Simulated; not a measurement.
# CuO (zincblende): one cell, many starting occupations, part 4 of 4

Aim: start the open shells of CuO (zincblende) from different occupation matrices at one fixed cell, and see in which states the SCF ends. Cell and atoms stay fixed. The start comes from a prototype table, not from a measured structure.

DFT PBE+U (U_eff = 8 eV on Cu d), plane waves, PAW. Earlier steps stand in the parts before.

## 7. From atoms, default search

File input.yaml:

```yaml
crystal:
  lattice:
    - [0.0, 2.32725273, 2.32725273]
    - [2.32725273, 0.0, 2.32725273]
    - [2.32725273, 2.32725273, 0.0]
  atoms:
    - { symbol: Cu, position: [0.0, 0.0, 0.0], spin: 1.0 }
    - { symbol: O, position: [0.25, 0.25, 0.25] }
basis:
  ecutwfc: 420
  ecutrho_ratio: 4
kpoints:
  mp_grid: { grid: [7, 7, 7] }
hamiltonian:
  xc: pbe
  hubbard: { sites: [{ site: 0, l: d, u_eff: 8.0 }] }
scf:
  occupations: { method: gaussian, width: 0.05 }
output:
  forces: true
  stress: true
  eigenvalues: true
  populations: true
  hubbard: { sites: [{ site: 0, l: d }] }
  write_density: true
  write_potential: true
  elf: true
  volumetric_format: npy
magnetization:
  spin_polarized: true
```

Command:

```sh
$ dft run input.yaml --threads 2 --pin off --max-ram 3072MiB --backend cpu --events-out ev --progress --plain --runs-dir out
```

What it wrote:

```text
Warning: RAYON_NUM_THREADS=2 ignored (pool sized by the plan → 2); use --threads N
Cu: projections on atomic orbitals take those of the free atom [Ne] 3s2 3p6 3d10 4s1, of charge +0.00 (hamiltonian.pseudopotentials.projection_atoms); the dataset's partial waves leave at most 2.0e-6 of an orbital's norm unspanned inside its sphere
O: projections on atomic orbitals take those of the free atom [He] 2s2 2p4, of charge +0.00 (hamiltonian.pseudopotentials.projection_atoms); the dataset's partial waves leave at most 1.9e-8 of an orbital's norm unspanned inside its sphere
Engine: dft, aarch64-unknown-linux-gnu
Pseudopotentials: kind: paw
Pseudopotential: Cu, paw, valence charge 19, recommended cutoff 420 eV (normal), Cu.paw
Pseudopotential: O, paw, valence charge 6, recommended cutoff 420 eV (normal), O.paw
Functional definition: PBE
  parameter kappa = 0.804
  parameter beta = 0.06672455060314922
  exchange = pbe_x(kappa = kappa, mu = beta*pi^2/3)
  correlation = pbe_c(beta = beta)
Crystal: 2 atoms, lattice volume = 25.209 Å³
Basis set: ecut = 420 eV, 531 PW (Γ), exchange–correlation on 48×48×48 points (8 copies of the dense FFT grid, shifted against one another)
Bands: 17, of which v1, the nominal top of the filled ones, is band 13 counted from 1 (12 counted from 0)
Symmetry: 24 space group operations
Space group: F-43m (ITA 216), of the structure as read, at distance tolerance 2.9e-5 Å
Magnetic group: BNS 216.74 (UNI 1576), of the structure as read, at distance tolerance 2.9e-5 Å
k-points: 20 of 343 (time reversal used)
Non-local potential: Cu, projectors of the file, l = 0: 3, l = 1: 2, l = 2: 3, l = 3: 1
Non-local potential: O, projectors of the file, l = 0: 2, l = 1: 2, l = 2: 1
PAW form: soft (Blöchl's): semilocal exchange-correlation on the pseudo side does not see the compensation charge
PAW one-centre angular grid: Cu, 590 points (default); XC on 64 Gauss nodes
PAW one-centre angular grid: O, 110 points (default); XC on 64 Gauss nodes
Initial density: superposition of atomic densities (chi_scale 0.1, normalization cell, long waves kept (reshape's long-wave potential 0.00 eV rms))
Starting moments: Σ|m| = 1 μB on 1 of 2 sites
Initial wavefunctions: pseudopotential atomic-orbital guess
Functional: x = pbe(κ = 0.804, μ = 0.2195149727645171), c = pbe(β = 0.06672455060314922)
SCF iter   1: F=—  HF=-7189.233177 eV  |F-HF|=—  |Δ(HF+E_count)|=         —  Δρ=1.25e-1 (↑4.69e-2 ↓1.25e-1)  dr2=1.96e0  dr2_m=1.48e0  M=0.478 μB ∫|m|=0.478 μB  β_m=0.30  ethr=3.10e-3  ⟨swp⟩=5.8  Hψ=3037  notcnv=0
preconditioner: auto → Kerker (q_TF=auto, 2.725 Å⁻¹)  [metal: Δε(μ)=0.040 eV  Ē_g=15.367 eV  σ=0.050 eV  W_gap=0.43  n_scr=14 (ndim 8)  ℏωp=30.5 eV  f_vac=0.045  D(μ)=2.65/eV (n_scr^D=26)]
spin=Collinear: Kerker preconditioning applied to the charge; magnetization (m = ρ↑ − ρ↓) channel mixes plain (no charge-response kernel on spin).
SCF iter   2: F=—  HF=-7188.999708 eV  |F-HF|=—  |Δ(HF+E_count)|=   2.33e-1  Δρ=5.20e-2 (↑4.68e-2 ↓5.20e-2)  dr2=9.72e-2  dr2_m=5.20e-1  M=0.632 μB ∫|m|=0.633 μB  β_m=0.30  ethr=3.10e-3  ⟨swp⟩=2.4  Hψ=1387  notcnv=0  defer=23
preconditioner: auto → none  [insulator: Δε(μ)=0.103 eV  Ē_g=14.983 eV  σ=0.050 eV  W_gap=0.81  n_scr=14 (ndim 8)  ℏωp=30.5 eV  f_vac=0.051  D(μ)=0.85/eV (n_scr^D=8)  ε∞_Penn≈5.1]
SCF iter   3: F=—  HF=-7189.062011 eV  |F-HF|=—  |Δ(HF+E_count)|=   6.23e-2  Δρ=3.50e-2 (↑3.45e-2 ↓3.50e-2)  dr2=2.79e-2  dr2_m=2.63e-1  M=0.647 μB ∫|m|=0.649 μB  β_m=0.30  ethr=3.89e-4  ⟨swp⟩=2.2  Hψ=1199  notcnv=0  defer=21
SCF iter   4: F=—  HF=-7189.130252 eV  |F-HF|=—  |Δ(HF+E_count)|=   6.82e-2  Δρ=2.70e-2 (↑2.70e-2 ↓1.82e-2)  dr2=1.30e-2  dr2_m=1.17e-1  M=0.670 μB ∫|m|=0.675 μB  β_m=0.30  ethr=1.12e-4  ⟨swp⟩=2.2  Hψ=1142  notcnv=0  defer=21
SCF iter   5: F=—  HF=-7189.153968 eV  |F-HF|=—  |Δ(HF+E_count)|=   2.37e-2  Δρ=1.94e-2 (↑1.94e-2 ↓1.42e-2)  dr2=5.88e-3  dr2_m=6.50e-2  M=0.682 μB ∫|m|=0.688 μB  β_m=0.30  ethr=5.21e-5  ⟨swp⟩=2.3  Hψ=1221  notcnv=0  defer=21
SCF iter   6: F=—  HF=-7189.163998 eV  |F-HF|=—  |Δ(HF+E_count)|=   1.00e-2  Δρ=1.38e-2 (↑1.38e-2 ↓1.13e-2)  dr2=1.43e-3  dr2_m=3.64e-2  M=0.695 μB ∫|m|=0.704 μB  β_m=0.30  ethr=2.35e-5  ⟨swp⟩=1.2  Hψ=809  notcnv=0  defer=21
Mixer restart at iter 6: flushing history
spin-set hold released at iteration 6 (site moments contracting): the magnetisation degrees of freedom join the quasi-Newton model from the next iteration; the mixer history was flushed
SCF iter   7: F=—  HF=-7189.169275 eV  |F-HF|=—  |Δ(HF+E_count)|=   5.28e-3  Δρ=1.09e-2 (↑9.25e-3 ↓1.09e-2)  dr2=5.12e-4  dr2_m=2.35e-2  M=0.704 μB ∫|m|=0.715 μB  β_m=0.65  ethr=5.70e-6  ⟨swp⟩=2.1  Hψ=990  notcnv=0  defer=21
SCF iter   8: F=—  HF=-7189.204728 eV  |F-HF|=—  |Δ(HF+E_count)|=   3.55e-2  Δρ=1.75e-2 (↑1.09e-2 ↓1.75e-2)  dr2=1.40e-1  dr2_m=6.25e-3  M=0.758 μB ∫|m|=0.778 μB  β_m=0.41  ethr=2.05e-6  ⟨swp⟩=3.0  Hψ=1571  notcnv=0  defer=21  recentre
SCF iter   9: F=—  HF=-7189.177997 eV  |F-HF|=—  |Δ(HF+E_count)|=   2.67e-2  Δρ=2.73e-3 (↑2.73e-3 ↓2.67e-3)  dr2=6.53e-5  dr2_m=1.66e-3  M=0.749 μB ∫|m|=0.768 μB  β_m=0.72  ethr=2.05e-6  ⟨swp⟩=2.4  Hψ=1676  notcnv=0  defer=19
SCF iter  10: F=—  HF=-7189.179084 eV  |F-HF|=—  |Δ(HF+E_count)|=   1.09e-3  Δρ=1.13e-3 (↑9.14e-4 ↓1.13e-3)  dr2=1.38e-4  dr2_m=2.03e-4  M=0.781 μB ∫|m|=0.805 μB  β_m=0.86  ethr=2.61e-7  ⟨swp⟩=2.1  Hψ=1088  notcnv=0  defer=21
SCF iter  11: F=—  HF=-7189.179247 eV  |F-HF|=—  |Δ(HF+E_count)|=   1.63e-4  Δρ=6.82e-4 (↑4.57e-4 ↓6.82e-4)  dr2=7.27e-5  dr2_m=5.66e-5  M=0.800 μB ∫|m|=0.827 μB  β_m=0.93  ethr=2.61e-7  ⟨swp⟩=2.0  Hψ=984  notcnv=0  defer=21
SCF iter  12: F=—  HF=-7189.179282 eV  |F-HF|=—  |Δ(HF+E_count)|=   3.56e-5  Δρ=1.45e-4 (↑1.45e-4 ↓7.17e-5)  dr2=5.06e-6  dr2_m=9.45e-7  M=0.814 μB ∫|m|=0.843 μB  β_m=0.83  ethr=2.61e-7  ⟨swp⟩=2.0  Hψ=932  notcnv=0  defer=21
SCF iter  13: F=—  HF=-7189.179282 eV  |F-HF|=—  |Δ(HF+E_count)|=   5.31e-7  Δρ=7.34e-5 (↑3.35e-5 ↓7.34e-5)  dr2=2.08e-6  dr2_m=9.73e-8  M=0.814 μB ∫|m|=0.842 μB  β_m=0.68  ethr=2.03e-8  ⟨swp⟩=2.0  Hψ=1067  notcnv=0  defer=21
iter 14 did not close the SCF: its close was put off for a magnetic moment that had not settled (scf_convergence_deferred on its scf_iter line)
SCF iter  14: F=-7189.179281 eV  HF=-7189.179281 eV  |F-HF|=3.63e-8  |Δ(HF+E_count)|=   5.11e-7  Δρ=1.08e-5 (↑4.79e-6 ↓1.08e-5)  dr2=4.87e-8  dr2_m=3.48e-9  M=0.813 μB ∫|m|=0.842 μB  β_m=0.83  ethr=4.00e-10  ⟨swp⟩=6.3  Hψ=3964  notcnv=0
SCF iter  15: F=-7189.179281 eV  HF=-7189.179281 eV  |F-HF|=6.52e-10  |Δ(HF+E_count)|=   5.61e-9  Δρ=1.33e-6 (↑8.16e-7 ↓1.33e-6)  dr2=8.20e-10  dr2_m=6.95e-11  M=0.813 μB ∫|m|=0.842 μB  ethr=1.95e-10  ⟨swp⟩=4.8  Hψ=3294  notcnv=0
SCF 1 converged in 15 iterations: F = -7189.179281 eV  dr2 = 8.20e-10
SCF converged after 15 iterations
Magnetization: 0.8131 μB (12.9066 up, 12.0934 down)
Absolute magnetization: 0.8418 μB (∫|ρ↑−ρ↓|, with the PAW one-centre terms)
Spin contamination: 0.0028 ħ² per cell (⟨S²⟩ above its minimum at these occupations)
Per-site moments (μB) at R_I (Å): [(0.31614936616364797, 0.8313772438977585), (0.46703712509496237, 0.8313772438977585)]
Free energy (F): -7189.179281 eV
Harris-Foulkes:  -7189.179281 eV  (|F-HF|=6.52e-10)
Internal energy: -7189.176419 eV  (E = F + TS)
E sigma→0 (E₀):  -7189.177850 eV
Entropy (-TS):   -0.002862 eV (-1.431 meV/atom)
Fermi energy:    7.109130 eV
--- Per-component energies (eV) ---
  E_band       = -524.831514
  E_kinetic    = 469.677934
  E_local      = -5345.326434  (includes V_loc(G=0)·N_el)
  E_nonlocal   = 450.394815
  E_hartree    = 2322.127415
  E_xc         = -159.631739
  E_vxc        = -204.723348  (∫ρ·V_xc dr)
  E_hubbard    = 1.339356  (on-site DFT+U / exact-exchange correction)
  E_vhub       = -35.862231  (the Hubbard potential's part of the band-sum identity)
  E_paw        = -1829.370636  (= ΣΔE_a)
  E_vpaw       = -503.250877  (= ΣTr[D̂ρ^β])
  E_aug_tail   = 0.002785  (compensation charges beyond the density's cutoff)
  E_ewald      = -3098.389916
  E_smearing   = -0.002862  (= −TS)
  E_closure    = -0.000000  (closes the sum)
  Σ components = -7189.179281   (vs F -7189.179281, Δ=0.00e0)
--- Forces (eV/Å), atoms counted from 1 ---
  atom   1  Cu     0.00000000    -0.00000000     0.00000000
  atom   2  O      0.00000000    -0.00000000     0.00000000
  max |Σ_I F_I| component: 1.04e-16 eV/Å
--- Stress (GPa, compression-positive) ---
       -3.424331       0.000000       0.000000
        0.000000      -3.424331      -0.000000
        0.000000      -0.000000      -3.424331
  P = ⅓ Tr σ = -3.4243 GPa (-34.243 kbar)
--- Band table (eV; the first three rows and the last of 40) ---
  k-point 0 ↑: bands = ["-102.5950", "-59.9974", "-59.9974", "-59.9974", "-10.7695", "1.6639", "1.6639", "1.6639", "3.3830", "3.3830", "7.3816", "7.3816", "7.3816", "9.0802", "22.2005", "22.2005", "22.2005"]
  k-point 1 ↑: bands = ["-102.5950", "-59.9982", "-59.9975", "-59.9975", "-10.6992", "1.6255", "1.7368", "1.7368", "3.3680", "3.3680", "6.6460", "7.2568", "7.2568", "10.0162", "20.5771", "22.3167", "22.3167"]
  k-point 2 ↑: bands = ["-102.5953", "-60.0002", "-59.9978", "-59.9978", "-10.5464", "1.7182", "1.8797", "1.8797", "3.3872", "3.3872", "5.3531", "6.9503", "6.9503", "11.7670", "18.0856", "22.2455", "22.2455"]
  k-point 19 ↓: bands = ["-102.1878", "-59.6060", "-59.6054", "-59.6040", "-9.4778", "2.1385", "3.0818", "3.7580", "4.1351", "4.3887", "5.1112", "5.6134", "6.6775", "15.9004", "17.2926", "18.6273", "20.7968"]
Occupation matrices written to <dir>
--- Löwdin populations: 2 sites ---
  site symbol       q [e]    m [muB]
     0     Cu     18.0982     0.2565
     1      O      6.7925     0.5620
  spilling = 0.004375 (of n_electrons = 25.000000)
--- Occupation matrices: 1 shell (run DFT+U table (all-electron-ortho-atomic); ε = 5.78e-4) ---
  Cu0 d_3D: site group Td (-43m)
  Cu0 d_3D up     Tr n = 4.9584  λ = 0.987 0.987 0.987 0.998 0.998  [3× xz 0.33 (T2 1.00) T2(1.00) | 2× z2 0.50 (E 1.00) E(1.00)]
  Cu0 d_3D dn     Tr n = 4.6769  λ = 0.902 0.902 0.902 0.986 0.986  [3× xz 0.33 (T2 1.00) T2(1.00) | 2× z2 0.50 (E 1.00) E(1.00)]
  Tr n, λ and their labels are of the run-group-symmetrised matrices; stabiliser: 24 of 48 elements of G0×{1,Θ} (closed), max defect 3.4e-15 at τ = 1.2e-4
```

Wall time 2.2 s (2 threads of Arm Neoverse V2, shared host); peak memory 0.3 GiB.

Result: no gap, pressure -3.4 GPa, moments in spheres Cu 0.32; O 0.47 μB, largest force component 0.00 eV/Å, 24 symmetry operations imposed.

How the shells are filled (orbitals counted by the eigenvalues of the occupation matrices):

| shell | channel | electrons | over 0.8 | 0.2 to 0.8 | under 0.2 |
| --- | --- | --- | --- | --- | --- |
| Cu 3d (atom 1) | up | 4.96 | 5 | 0 | 0 |
| Cu 3d (atom 1) | down | 4.68 | 5 | 0 | 0 |

The maps below are laid out on this run's own conventional cell (a, b, c = 4.655, 4.655, 4.655 Å).

Density in a lattice plane of the grid's cell (edges 4.65 and 4.65 Å, at 0.000 of the third edge), which holds Cu.

Values in e/Å³, 12 rows by 12 columns:
```
18.03  5.81  0.64  0.15  0.07  0.04  0.03  0.04  0.07  0.16  0.64  5.79
 1.18  0.64  0.26  0.16  0.11  0.07  0.06  0.07  0.11  0.16  0.26  0.64
 0.16  0.15  0.16  0.18  0.16  0.15  0.17  0.15  0.16  0.17  0.16  0.16
 0.06  0.07  0.11  0.16  0.26  0.64  1.19  0.64  0.26  0.16  0.11  0.07
 0.03  0.04  0.07  0.15  0.64  5.81 18.02  5.79  0.64  0.15  0.07  0.04
 0.02  0.03  0.06  0.16  1.18 18.03 70.44 18.02  1.19  0.17  0.06  0.03
 0.03  0.04  0.07  0.16  0.64  5.79 18.03  5.81  0.64  0.15  0.07  0.04
 0.06  0.07  0.11  0.16  0.26  0.64  1.18  0.64  0.26  0.16  0.11  0.07
 0.17  0.15  0.16  0.17  0.16  0.16  0.16  0.15  0.16  0.18  0.16  0.15
 1.19  0.64  0.26  0.16  0.11  0.07  0.06  0.07  0.11  0.16  0.26  0.64
18.02  5.79  0.64  0.15  0.07  0.04  0.03  0.04  0.07  0.15  0.64  5.81
70.44 18.02  1.19  0.17  0.06  0.03  0.02  0.03  0.06  0.16  1.18 18.03
```
Columns run along the first of these edges and rows up along the second, over one cell in 12 and 12 even steps from the bottom left corner. Atoms in the plane (fractional): Cu at (0.00, 0.00), Cu at (0.50, 0.50).

ELF in the same plane.

Ten even steps from ' ' (0.01) to '@' (0.93):
```
%%##==::....                          ....::==##
====::........                      ........::==
::::..............              ..............::
............::::....          ....::::..........
..    ....::::::....    ..    ....::::::....    
      ....::::......................::::....    
        ..............::::::..............      
            ........::======::........          
              ....::==##%%##==::....            
            ....::--++@@@@@@++--::....          
              ....::==##%%##==::....            
            ........::======::........          
        ..............::::::..............      
      ....::::......................::::....    
..    ....::::::....    ..    ....::::::....    
............::::....          ....::::..........
::::..............              ..............::
====::........                      ........::==
%%##==::....                          ....::==##
@@@@++--::....                      ....::--++@@
```
Columns run along the first of these edges and rows up along the second, over one cell in 24 and 20 even steps from the bottom left corner. Atoms in the plane (fractional): Cu at (0.00, 0.00), Cu at (0.50, 0.50).

Both are smooth fields of the valence electrons: close to the nuclei they are not physical.

Spin density (up less down) in a lattice plane of the grid's cell (edges 4.65 and 4.65 Å, at 0.000 of the third edge), which holds Cu.

Ten even steps from '0' (0.00 e/Å³) to '9' (1.48 e/Å³):
```
541000000000000000000014
110000000000000000000001
000000000000000000000000
000000000000000000000000
000000000000000000000000
000000000000000000000000
000000000000000000000000
000000000001110000000000
000000000014541000000000
000000000026962000000000
000000000014541000000000
000000000001110000000000
000000000000000000000000
000000000000000000000000
000000000000000000000000
000000000000000000000000
000000000000000000000000
110000000000000000000001
541000000000000000000014
962000000000000000000026
```
Columns run along the first of these edges and rows up along the second, over one cell in 24 and 20 even steps from the bottom left corner. Atoms in the plane (fractional): Cu at (0.00, 0.00), Cu at (0.50, 0.50).

Outside the cores ELF peaks at 0.84 in the shell around O, 0.6 Å from O.

ELF in the plane through atom 1 (Cu) and two of its nearest O neighbours, 7.2 Å on a side, that atom in the middle and its first bond to the right.

Values, 10 rows by 13 columns:
```
0.65 0.73 0.49 0.03 0.01 0.03 0.04 0.03 0.07 0.16 0.60 0.57 0.17
0.31 0.13 0.13 0.10 0.42 0.61 0.31 0.06 0.03 0.08 0.13 0.14 0.10
0.16 0.63 0.68 0.16 0.78 0.44 0.78 0.17 0.01 0.01 0.03 0.04 0.04
0.11 0.19 0.19 0.12 0.63 0.75 0.33 0.09 0.07 0.20 0.17 0.07 0.03
0.03 0.05 0.06 0.04 0.10 0.20 0.50 0.21 0.46 0.75 0.80 0.39 0.03
0.04 0.06 0.05 0.03 0.10 0.22 0.50 0.20 0.47 0.77 0.80 0.36 0.03
0.75 0.73 0.25 0.03 0.03 0.08 0.11 0.10 0.09 0.12 0.16 0.19 0.11
0.59 0.69 0.53 0.04 0.01 0.02 0.03 0.03 0.07 0.17 0.68 0.63 0.18
0.50 0.25 0.12 0.08 0.30 0.46 0.22 0.05 0.03 0.09 0.15 0.15 0.11
0.16 0.57 0.60 0.17 0.80 0.50 0.75 0.16 0.01 0.02 0.03 0.04 0.04
```
Atoms in the plane (Å from the middle): O (-3.4, -1.9), Cu (-2.7, 1.9), O (-0.7, 1.9), Cu (0.0, 0.0), O (2.0, 0.0), Cu (2.7, -1.9).

## 8. The states in order of energy

What follows sums up all 4 parts.

Energies count from the lowest free state and have the smearing extrapolated to zero.

| start | energy (meV/atom) | gap (eV) | pressure (GPa) | largest moment (μB) | SCF cycles | time |
| --- | --- | --- | --- | --- | --- | --- |
| from atoms, symmetry kept, no search | 0.0 | metal | -3.4 | 0.47 | 15 | 1.9 s |
| from atoms, default search | 0.0 | metal | -3.4 | 0.47 | 15 | 2.2 s |
| random orbitals: fully mixed, first filling | 4.4 | 0.48 | -2.5 | 0.82 | 73 | 2 min |
| random orbitals: drawn by pairs, first filling | 5.9 | metal | -2.8 | 0.79 | 45 | 27 s |
| natural orbitals of the symmetric run, filled by rank | 5.9 | metal | -2.8 | 0.79 | 22 | 4.8 s |
| random orbitals: single harmonics, first filling | 5.9 | metal | -2.8 | 0.79 | 24 | 5.8 s |

The 6 free runs end at 3 energies more than 1 meV/atom apart (states closer than that can still differ), spread over 6 meV/atom; the lowest came from «from atoms, symmetry kept, no search» and 1 more start. Their gaps on the mesh range from zero to 0.48 eV, so the gap depends on the state reached. The run with the program's default settings reaches the lowest one found. The lowest state found need not be the ground state, and the geometry wasn't relaxed for any of them.
